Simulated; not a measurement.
# Zr3Hg: a trial structure relaxed, part 3 of 3

Where does Zr3Hg go from the start given, Ni3Sn (D0_19) type (P6_3/mmc, No. 194)?

DFT PBE, scalar-relativistic, plane waves, PAW. Earlier steps stand in the parts before.

## Step 4: Variant: scf.algorithm direct_min

input.yaml

```yaml
crystal:
  lattice:
    - [6.2546727922, 0.0, 0.0]
    - [-3.1273363961, 5.4167055304, 0.0]
    - [0.0, 0.0, 5.2215550246]
  atoms:
    - { symbol: Zr, position: [0.8315064369, 0.6630128738, 0.25] }
    - { symbol: Zr, position: [0.1684935631, 0.8315064369, 0.75] }
    - { symbol: Zr, position: [0.3369871262, 0.1684935631, 0.25] }
    - { symbol: Zr, position: [0.1684935631, 0.3369871262, 0.75] }
    - { symbol: Zr, position: [0.8315064369, 0.1684935631, 0.25] }
    - { symbol: Zr, position: [0.6630128738, 0.8315064369, 0.75] }
    - { symbol: Hg, position: [0.3333333333, 0.6666666667, 0.25] }
    - { symbol: Hg, position: [0.6666666667, 0.3333333333, 0.75] }
basis:
  ecutwfc: 420
kpoints:
  mp_grid: { grid: [6, 6, 8] }
hamiltonian:
  xc: pbe
scf:
  occupations: { method: gaussian, width: 0.1 }
  algorithm: direct_min
output:
  forces: true
  eigenvalues: true
  stress: true
```

Command:

```
dft run input.yaml --threads 1 --pin off --max-ram 2560MiB --backend cpu --events-out ev --progress --plain --runs-dir out
```

Output, shortened:

```text
Warning: RAYON_NUM_THREADS=1 ignored (pool sized by the plan → 1); use --threads N
[...]
Pseudopotentials: kind: paw
Pseudopotential: Zr, paw, valence charge 12, recommended cutoff 420 eV (normal), Zr.paw
Pseudopotential: Hg, paw, valence charge 20, recommended cutoff 420 eV (normal), Hg.paw
Functional definition: PBE
[...]
Crystal: 8 atoms, lattice volume = 176.905 Å³
[...]
  atom   5  Zr     0.00039060    -0.00022551    -0.00000000
  atom   6  Zr     0.00039060     0.00022551     0.00000000
  atom   7  Hg    -0.00000000    -0.00000000     0.00000000
  atom   8  Hg     0.00000000     0.00000000    -0.00000000
[...]
--- Stress (GPa, compression-positive) ---
        0.000347       0.000000       0.000000
        0.000000       0.000347      -0.000000
        0.000000      -0.000000       0.013310
  P = ⅓ Tr σ = 0.0047 GPa (0.047 kbar)
--- Band table (eV; the first three rows and the last of 35) ---
[...]
```

Wall time 2 min (1 thread of Arm Neoverse V2, shared host); peak memory 1.2 GiB.

| run | ending | energy change | pressure (GPa) | gap (eV) | force (eV/Å) | cycles | time |
| --- | --- | --- | --- | --- | --- | --- | --- |
| step 3 | converged | 0 | 0.0 | 0.00 | 0.00 | - | 2.4 min |
| variant | converged | 0.0 meV/atom | 0.0 | 0.00 | 0.00 | 6 | 2 min |

The changed solver doesn't alter the result here (within 0.5 meV/atom).

## Step 5: Results

What follows sums up all 3 parts. Changes of volume or cell count from the first structure of part 1.

Formation energies count from the elements, computed with the same settings in runs not shown here.

```
                          quantity                                                                       value
                              cell  a = 6.255 Å, b = 6.255 Å, c = 5.222 Å, α = 90.00°, β = 90.00°, γ = 120.00°
                       space group                                                          P6_3/mmc (No. 194)
                            volume                                                               22.11 Å³/atom
                   gap on the mesh                                                                none (metal)
formation energy from the elements                                                              -0.090 eV/atom
```

**Reading.** The space group stayed P6_3/mmc, and from the first guess the volume went from 21.66 to 22.11 Å³/atom. With -0.09 eV/atom it lies under the elements, which doesn't yet make it stable against other compounds of them. The runs treat Hg without spin-orbit coupling.
